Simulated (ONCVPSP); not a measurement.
# Pseudopotential generation for Ir: ONCV, LDA (Perdew-Wang 92)

Do these settings give a usable potential? It is generated, then checked for transferability, scattering, ghosts and hardness.

Program: ONCVPSP 4.0.1.1 (patched build). Reference atom: LDA (Perdew-Wang 92), scalar-relativistic, spherical and spin-unpolarised. All values are calculated.

### Step 1. Starting point

Typed settings, in words:

```
element                 : iridium (Ir, Z = 77)
type                    : optimised norm-conserving Vanderbilt (ONCV)
frozen core             : [Kr] 4d10 4f14
valence charge          : 17
reference configuration : 5s2 5p6 5d7 6s2
partial waves           : 5s+6s: rc 1.40 bohr, ncon 4, nbas 8, qcut 7.2 1/bohr, 2 projectors; 5p: rc 1.95 bohr, ncon 3, nbas 7, qcut 8.4 1/bohr, 2 projectors, debl 1.6 Ha; 5d: rc 1.50 bohr, ncon 4, nbas 8, qcut 6.1 1/bohr, 2 projectors, debl 2 Ha
local potential         : polynomial inside 1.26 bohr (lpopt 4, dvloc0 6 Ha)
core correction         : not asked for
```

An earlier all-electron run gives the scale for the radii.

All-electron outer shells of the reference configuration (LDA (PZ), scalar-relativistic, ld1.x):

```tsv
shell	level (eV)	outermost node (bohr)	outermost maximum (bohr)
5s	-98.30	0.50	0.89
4f	-62.55	–	0.39
5p	-54.92	0.54	1.01
5d	-7.36	0.59	1.31
6s	-6.59	1.17	2.38
6p	-1.35	1.39	3.43
```

### Step 2. Generating the potential

Ir.dat

```
# ATOM AND REFERENCE CONFIGURATION
# atsym  z   nc   nv     iexc    psfile
  Ir 77.00   10    4  -001012      upf
#
#   n    l    f
    1    0    2.00
    2    0    2.00
    2    1    6.00
    3    0    2.00
    3    1    6.00
    3    2   10.00
    4    0    2.00
    4    1    6.00
    4    2   10.00
    4    3   14.00
    5    0    2.00
    5    1    6.00
    5    2    7.00
    6    0    2.00
#
# PSEUDOPOTENTIAL AND OPTIMIZATION
# lmax
    2
#
#   l,   rc,      ep,       ncon, nbas, qcut
    0    1.40    0.00    4    8    7.20
    1    1.95    0.00    3    7    8.40
    2    1.50    0.00    4    8    6.10
#
# LOCAL POTENTIAL
# lloc, lpopt,  rc(5),   dvloc0
    4    4    1.26    6.00
#
# VANDERBILT-KLEINMAN-BYLANDER PROJECTORs
# l, nproj, debl
    0    2    2.60
    1    2    1.60
    2    2    2.00
#
# MODEL CORE CHARGE
# icmod, fcfact, rcfact
    0    0.00    0.00
#
# LOG DERIVATIVE ANALYSIS
# epsh1, epsh2, depsh
   -5.00    5.00    0.04
#
# OUTPUT GRID
# rlmax, drl
    6.00    0.01
#
# TEST CONFIGURATIONS
# ncnf
    4
# nvcnf
#   n    l    f
    4
    5    0    2.00
    5    1    6.00
    5    2    7.00
    6    0    1.00
#
    4
    5    0    2.00
    5    1    6.00
    5    2    7.00
    6    0    0.00
#
    4
    5    0    2.00
    5    1    6.00
    5    2    6.00
    6    0    0.00
#
    5
    5    0    2.00
    5    1    6.00
    5    2    7.00
    6    0    1.00
    6    1    1.00
#
```

Run with:

```
$ oncvpsp.x < Ir.dat > Ir.out
```

The output, Ir.out (without the consistency checks and plot data):

```text
ONCVPSP  (Optimized Norm-Conservinng Vanderbilt PSeudopotential)
scalar-relativistic version 4.0.1.1, modified

#   n    l    f        energy (Ha)
    1    0    2.00    -2.7957567E+03
    2    0    2.00    -4.8911782E+02
    2    1    6.00    -4.2505080E+02
    3    0    2.00    -1.1438594E+02
    3    1    6.00    -9.5657045E+01
    3    2   10.00    -7.5016426E+01
    4    0    2.00    -2.4377146E+01
    4    1    6.00    -1.8232964E+01
    4    2   10.00    -1.0689155E+01
    4    3   14.00    -2.2982629E+00
    5    0    2.00    -3.6123748E+00
    5    1    6.00    -2.0184380E+00
    5    2    7.00    -2.7031258E-01
    6    0    2.00    -2.4196379E-01

Reference configufation results
  iterations    25
  all-electron total energy (Ha)   -1.78174959D+04

Begin loop to  construct optimized pseudo wave functions
and semi-local pseudopoentials for all angular momenta

Calculating optimized projector #   1

 for l=   0

    Fraction of norm inside rc  0.900579
    Optimizing pswf for qcut=   7.21 a_B^-1,  ecut=  26.00 Ha
    Residual kinetic energy error=  3.88D-04 Ha

    Energy error per electron        Cutoff
         Ha          eV             Ha
         0.01000     0.27211       18.98
         0.00100     0.02721       23.83
         0.00010     0.00272       60.81
         0.00001     0.00027       95.46

Calculating optimized projector #   2

 for l=   0

    Fraction of norm inside rc  0.046259
    Optimizing pswf for qcut=   7.21 a_B^-1,  ecut=  26.00 Ha
    Residual kinetic energy error=  1.79D-04 Ha

    Energy error per electron        Cutoff
         Ha          eV             Ha
         0.01000     0.27211       16.00
         0.00100     0.02721       22.22
         0.00010     0.00272       28.04
         0.00001     0.00027       71.08

WARNING wellstate: negative energy specified for n= 6 l=  1
WARNING scattering state with energy  0.25000000
WARNING will be used for the first projector

   Wellstate for l =  1  n =  6
     eigenvalue =   0.2500
     asymptotic potential =   0.7500
     half-point radius =  3.2457

Calculating optimized projector #   1

 for l=   1

    Fraction of norm inside rc  0.965466
    Optimizing pswf for qcut=   8.39 a_B^-1,  ecut=  35.19 Ha
    Residual kinetic energy error=  1.37D-08 Ha

    Energy error per electron        Cutoff
         Ha          eV             Ha
         0.01000     0.27211       10.94
         0.00100     0.02721       13.60
         0.00010     0.00272       16.62
         0.00001     0.00027       25.09

Calculating optimized projector #   2

 for l=   1

    Fraction of norm inside rc  0.147348
    Optimizing pswf for qcut=   8.39 a_B^-1,  ecut=  35.19 Ha
    Residual kinetic energy error=  1.35D-08 Ha

    Energy error per electron        Cutoff
         Ha          eV             Ha
         0.01000     0.27211        9.41
         0.00100     0.02721       12.32
         0.00010     0.00272       18.57
         0.00001     0.00027       25.67

   Wellstate for l =  2  n =  6
     eigenvalue =   1.7297
     asymptotic potential =   2.2297
     half-point radius =  2.6078

Calculating optimized projector #   1

 for l=   2

    Fraction of norm inside rc  0.456095
    Optimizing pswf for qcut=   6.10 a_B^-1,  ecut=  18.60 Ha
    Residual kinetic energy error=  4.72D-04 Ha

    Energy error per electron        Cutoff
         Ha          eV             Ha
         0.01000     0.27211       13.60
         0.00100     0.02721       17.40
         0.00010     0.00272       27.42
         0.00001     0.00027       71.25

Calculating optimized projector #   2

 for l=   2

    Fraction of norm inside rc  0.186861
    Optimizing pswf for qcut=   6.10 a_B^-1,  ecut=  18.60 Ha
    Residual kinetic energy error=  1.21D-03 Ha

    Energy error per electron        Cutoff
         Ha          eV             Ha
         0.01000     0.27211       14.73
         0.00100     0.02721       18.90
         0.00010     0.00272       29.20
         0.00001     0.00027       49.99

Construct Vanderbilt / Kleinmman-Bylander projectors

B matrix Hermiticity error, ll=   0
   1   2    5.6540E-04

  Orthonormal projector coefficients  6.7579E+00 -1.2713E+00

B matrix Hermiticity error, ll=   1
   1   2    3.6816E-04

  Orthonormal projector coefficients -1.1315E+00  8.2596E-01

B matrix Hermiticity error, ll=   2
   1   2    3.3072E-04

  Orthonormal projector coefficients -1.2783E+00  3.7341E-01

Pseudoatom total energy -105.601391

Diagnostic tests using Vanderbilt-Kleinman-Bylander pseudopotentials
  1 or more projectors used as specified by nproj input data

   l    rcore       rmatch      e in        delta e   norm test  slope test

   0   1.4000183   1.4425258  -3.6123748  -0.0000016   1.0002832   1.0002835
   0   1.4000183   1.4425258  -0.2419638   0.0000096   1.0000723   1.0000639

   1   1.9571343   2.0165571  -2.0184380   0.0000017   1.0002082   1.0002024
   1   1.9571343   2.0165571   0.2500000   0.0000222   1.0001783   1.0001783

   2   1.5042134   1.5498846  -0.2703126   0.0000071   1.0001018   1.0001343
   2   1.5042134   1.5498846   1.7296874   0.0000195   1.0003650   1.0003650

 Testing for bound ghosts
   n   l    E NL Schr. Eq   E Basis Diag.   E Cutoff

   1   0       -3.612376       -3.612374    134.65
   2   0       -0.241954       -0.135969    134.65

   2   1       -2.018436       -2.018399     58.72

   3   2       -0.270306       -0.261888    151.94

 Testing for highly-localized positive-energy ghosts
       l    <radius>/rc     E Basis Diag.   E Cutoff

Test configuration 0

   n   l     f        eae           eps        diff
   1   0  2.0000-2795.75671994
   2   0  2.0000 -489.11781967
   2   1  6.0000 -425.05079746
   3   0  2.0000 -114.38593670
   3   1  6.0000  -95.65704526
   3   2 10.0000  -75.01642624
   4   0  2.0000  -24.37714647
   4   1  6.0000  -18.23296441
   4   2 10.0000  -10.68915483
   4   3 14.0000   -2.29826286
   5   0  2.0000   -3.61237485   -3.61237649   -1.64D-06
   5   1  6.0000   -2.01843801   -2.01843628    1.73D-06
   5   2  7.0000   -0.27031258   -0.27030551    7.07D-06
   6   0  2.0000   -0.24196379   -0.24195419    9.60D-06

    Total energies and differences
      AE_ref= -1.78174959D+04  AE_tst= -1.78174959D+04  dif=  0.00D+00
      PS_ref= -1.05601391D+02  PS_tst= -1.05601391D+02  dif=  3.13D-13
      PSP excitation error= -3.13D-13

Test configuration 1

   n   l     f        eae           eps        diff
   1   0  2.0000-2796.06595495
   2   0  2.0000 -489.42475896
   2   1  6.0000 -425.35780450
   3   0  2.0000 -114.69331490
   3   1  6.0000  -95.96442441
   3   2 10.0000  -75.32360566
   4   0  2.0000  -24.68475077
   4   1  6.0000  -18.54055635
   4   2 10.0000  -10.99666975
   4   3 14.0000   -2.60579595
   5   0  2.0000   -3.92038339   -3.92094502   -5.62D-04
   5   1  6.0000   -2.32715227   -2.32741666   -2.64D-04
   5   2  7.0000   -0.57273589   -0.57271650    1.94D-05
   6   0  1.0000   -0.51113844   -0.51113234    6.10D-06

    Total energies and differences
      AE_ref= -1.78174959D+04  AE_tst= -1.78171219D+04  dif=  3.74D-01
      PS_ref= -1.05601391D+02  PS_tst= -1.05227257D+02  dif=  3.74D-01
      PSP excitation error= -1.20D-04

Test configuration 2

   n   l     f        eae           eps        diff
   1   0  2.0000-2796.41503036
   2   0  2.0000 -489.77069566
   2   1  6.0000 -425.70384221
   3   0  2.0000 -115.03952701
   3   1  6.0000  -96.31063823
   3   2 10.0000  -75.66959615
   4   0  2.0000  -25.03109912
   4   1  6.0000  -18.88687292
   4   2 10.0000  -11.34286169
   4   3 14.0000   -2.95188843
   5   0  2.0000   -4.26612669   -4.26753780   -1.41D-03
   5   1  6.0000   -2.67292577   -2.67365013   -7.24D-04
   5   2  7.0000   -0.90804866   -0.90802395    2.47D-05

    Total energies and differences
      AE_ref= -1.78174959D+04  AE_tst= -1.78164662D+04  dif=  1.03D+00
      PS_ref= -1.05601391D+02  PS_tst= -1.04571333D+02  dif=  1.03D+00
      PSP excitation error= -3.35D-04

Test configuration 3

   n   l     f        eae           eps        diff
   1   0  2.0000-2796.93687982
   2   0  2.0000 -490.29433383
   2   1  6.0000 -426.22746969
   3   0  2.0000 -115.56050609
   3   1  6.0000  -96.83161825
   3   2 10.0000  -76.19108913
   4   0  2.0000  -25.55086473
   4   1  6.0000  -19.40656452
   4   2 10.0000  -11.86248938
   4   3 14.0000   -3.47051187
   5   0  2.0000   -4.77608370   -4.77776912   -1.69D-03
   5   1  6.0000   -3.17335522   -3.17463963   -1.28D-03
   5   2  6.0000   -1.36676075   -1.36675956    1.19D-06

    Total energies and differences
      AE_ref= -1.78174959D+04  AE_tst= -1.78153327D+04  dif=  2.16D+00
      PS_ref= -1.05601391D+02  PS_tst= -1.03437605D+02  dif=  2.16D+00
      PSP excitation error= -5.49D-04

Test configuration 4

   n   l     f        eae           eps        diff
   1   0  2.0000-2795.82642377
   2   0  2.0000 -489.18630886
   2   1  6.0000 -425.11926864
   3   0  2.0000 -114.45484661
   3   1  6.0000  -95.72594646
   3   2 10.0000  -75.08520844
   4   0  2.0000  -24.44625619
   4   1  6.0000  -18.30206306
   4   2 10.0000  -10.75820376
   4   3 14.0000   -2.36731878
   5   0  2.0000   -3.68165431   -3.68194939   -2.95D-04
   5   1  6.0000   -2.08790427   -2.08802040   -1.16D-04
   5   2  7.0000   -0.33507674   -0.33505348    2.33D-05
   6   0  1.0000   -0.28987661   -0.28986588    1.07D-05
   6   1  1.0000   -0.08413442   -0.08413478   -3.67D-07

    Total energies and differences
      AE_ref= -1.78174959D+04  AE_tst= -1.78172972D+04  dif=  1.99D-01
      PS_ref= -1.05601391D+02  PS_tst= -1.05402657D+02  dif=  1.99D-01
      PSP excitation error= -4.02D-05
```

Run time: 5.8 s. Hardware: 1 thread of Neoverse-N1, shared host.

The projector energies used in the p channel were -2.018, 0.250 Ha; the program set a typed value aside.

Partial waves on a coarse radial grid (AE all-electron, PS pseudo):

```csv
r (bohr),5d AE,5d PS
0.098,0.2550,0.0019
0.195,0.0200,0.0144
0.292,-0.3145,0.0463
0.390,-0.3801,0.1034
0.488,-0.2338,0.1853
0.585,-0.0047,0.2859
0.682,0.2289,0.3978
0.780,0.4319,0.5129
0.878,0.5892,0.6198
0.975,0.7002,0.7084
1.072,0.7724,0.7733
1.170,0.8134,0.8130
1.268,0.8295,0.8293
1.365,0.8273,0.8272
1.463,0.8118,0.8117
1.560,0.7873,0.7873
1.658,0.7565,0.7564
1.755,0.7222,0.7221
1.852,0.6858,0.6857
1.950,0.6482,0.6481
2.047,0.6110,0.6109
2.145,0.5740,0.5740
2.242,0.5386,0.5386
2.340,0.5042,0.5041
2.438,0.4713,0.4713
2.535,0.4404,0.4404
```

### Step 3. Transferability, from the output's test configurations

Energies count from the reference configuration 5s2 5p6 5d7 6s2; the error is all-electron less pseudo.

```tsv
valence configuration	charge	ΔE all-electron (eV)	error AE − PS (meV)
5s2 5p6 5d7 6s1	+1	10.177	-3.3
5s2 5p6 5d7 6s0	+2	28.020	-9.1
5s2 5p6 5d6 6s0	+3	58.865	-15
5s2 5p6 5d7 6s1 6p1	0	5.407	-1.1
```

### Step 4. Logarithmic derivatives

Taken from the files of the generation run. The phase is arctan(r·R′/R) of the radial function R, unwrapped, with energies in Ha. A pole is an energy at which the radial function vanishes at the test radius. The pseudo phase is shifted by a multiple of π to meet the all-electron one at the reference energy. Levels narrower than the energy grid can be missing from the poles. The last column is the largest difference on the grid between −0.5 and +0.5 Ha.

| channel | radius (bohr) | reference (Ha) | poles AE | poles PS | window around the reference with phases within 0.05 rad (Ha) | largest difference near zero (rad) |
| --- | --- | --- | --- | --- | --- | --- |
| s | 1.42 | -0.24 | -2.54 | -2.54 | the whole range | 0.000 |
| p | 1.98 | -2.02 | -1.80, 4.57 | -1.80, 4.48 | the whole range | 0.000 |
| d | 1.52 | -0.27 | 2.12 | 2.12 | the whole range | 0.000 |

Phases (rad) along the scan:

```csv
E (Ha),p AE,p PS,s AE,s PS
-4.96,1.352,1.352,0.422,0.421
-4.48,1.331,1.331,-0.428,-0.428
-4.00,1.303,1.303,-1.072,-1.072
-3.52,1.259,1.259,-1.347,-1.347
-3.04,1.175,1.175,-1.484,-1.484
-2.56,0.879,0.879,-1.569,-1.569
-2.08,-1.222,-1.222,-1.629,-1.630
-1.60,-1.667,-1.667,-1.679,-1.679
-1.12,-1.801,-1.801,-1.724,-1.724
-0.64,-1.915,-1.915,-1.770,-1.770
-0.16,-2.077,-2.077,-1.818,-1.818
0.32,-2.398,-2.398,-1.875,-1.875
0.80,-3.134,-3.134,-1.945,-1.946
1.28,-3.932,-3.933,-2.041,-2.042
1.76,-4.290,-4.292,-2.182,-2.183
2.24,-4.454,-4.456,-2.406,-2.409
2.72,-4.546,-4.548,-2.772,-2.780
3.20,-4.606,-4.609,-3.278,-3.293
3.68,-4.650,-4.654,-3.740,-3.755
4.16,-4.686,-4.691,-4.039,-4.052
4.64,-4.716,-4.723,-4.220,-4.232
```

### Step 5. Plane-wave cutoff and ghosts

Read off the output, the cutoffs (Ha) at which the residual kinetic energy of the hardest occupied pseudo-wave falls to 1 and 0.1 mHa per electron: 24 Ha and 61 Ha.

The program's own ghost test: no bound ghost flagged; no localised positive-energy state flagged.

Cutoff (Ha) at which the first wave of each channel reaches a given error (Ha per electron):

```csv
error,s,p,d
1.0e-02,19.0,10.9,13.6
3.2e-03,21.6,12.4,15.5
1.0e-03,23.8,13.6,17.4
3.2e-04,27.7,14.8,19.6
1.0e-04,60.8,16.6,27.4
3.2e-05,86.8,21.7,40.4
1.0e-05,95.5,25.1,71.3
```

### Step 6. Outcome

```
                                                quantity                         value
  cutoffs for 1 and 0.1 mHa per electron, occupied waves               24 Ha and 61 Ha
                                            bound ghosts                    none found
                                          GHOST(+) flags            none at low energy
                            largest test error (AE − PS)  -15 meV, for 5s2 5p6 5d6 6s0
largest phase difference near zero energy, channels read                     0.000 rad
                 projector energies reset by the program           p: -2.018, 0.250 Ha
```

What this shows: The worst unpolarised test, 5s2 5p6 5d6 6s0, is off by 15 meV on 58.9 eV; by total energies transferability rates as good. It counts as of middling hardness, with 24 Ha needed at the looser tolerance. The tighter tolerance needs 61 Ha, and converged work needs a cutoff nearer that. No bound ghost shows below the valence levels. Near zero energy the phases of the channels with partial waves agree within 0.001 rad. These are tests on the free atom; a crystal test is still owed.
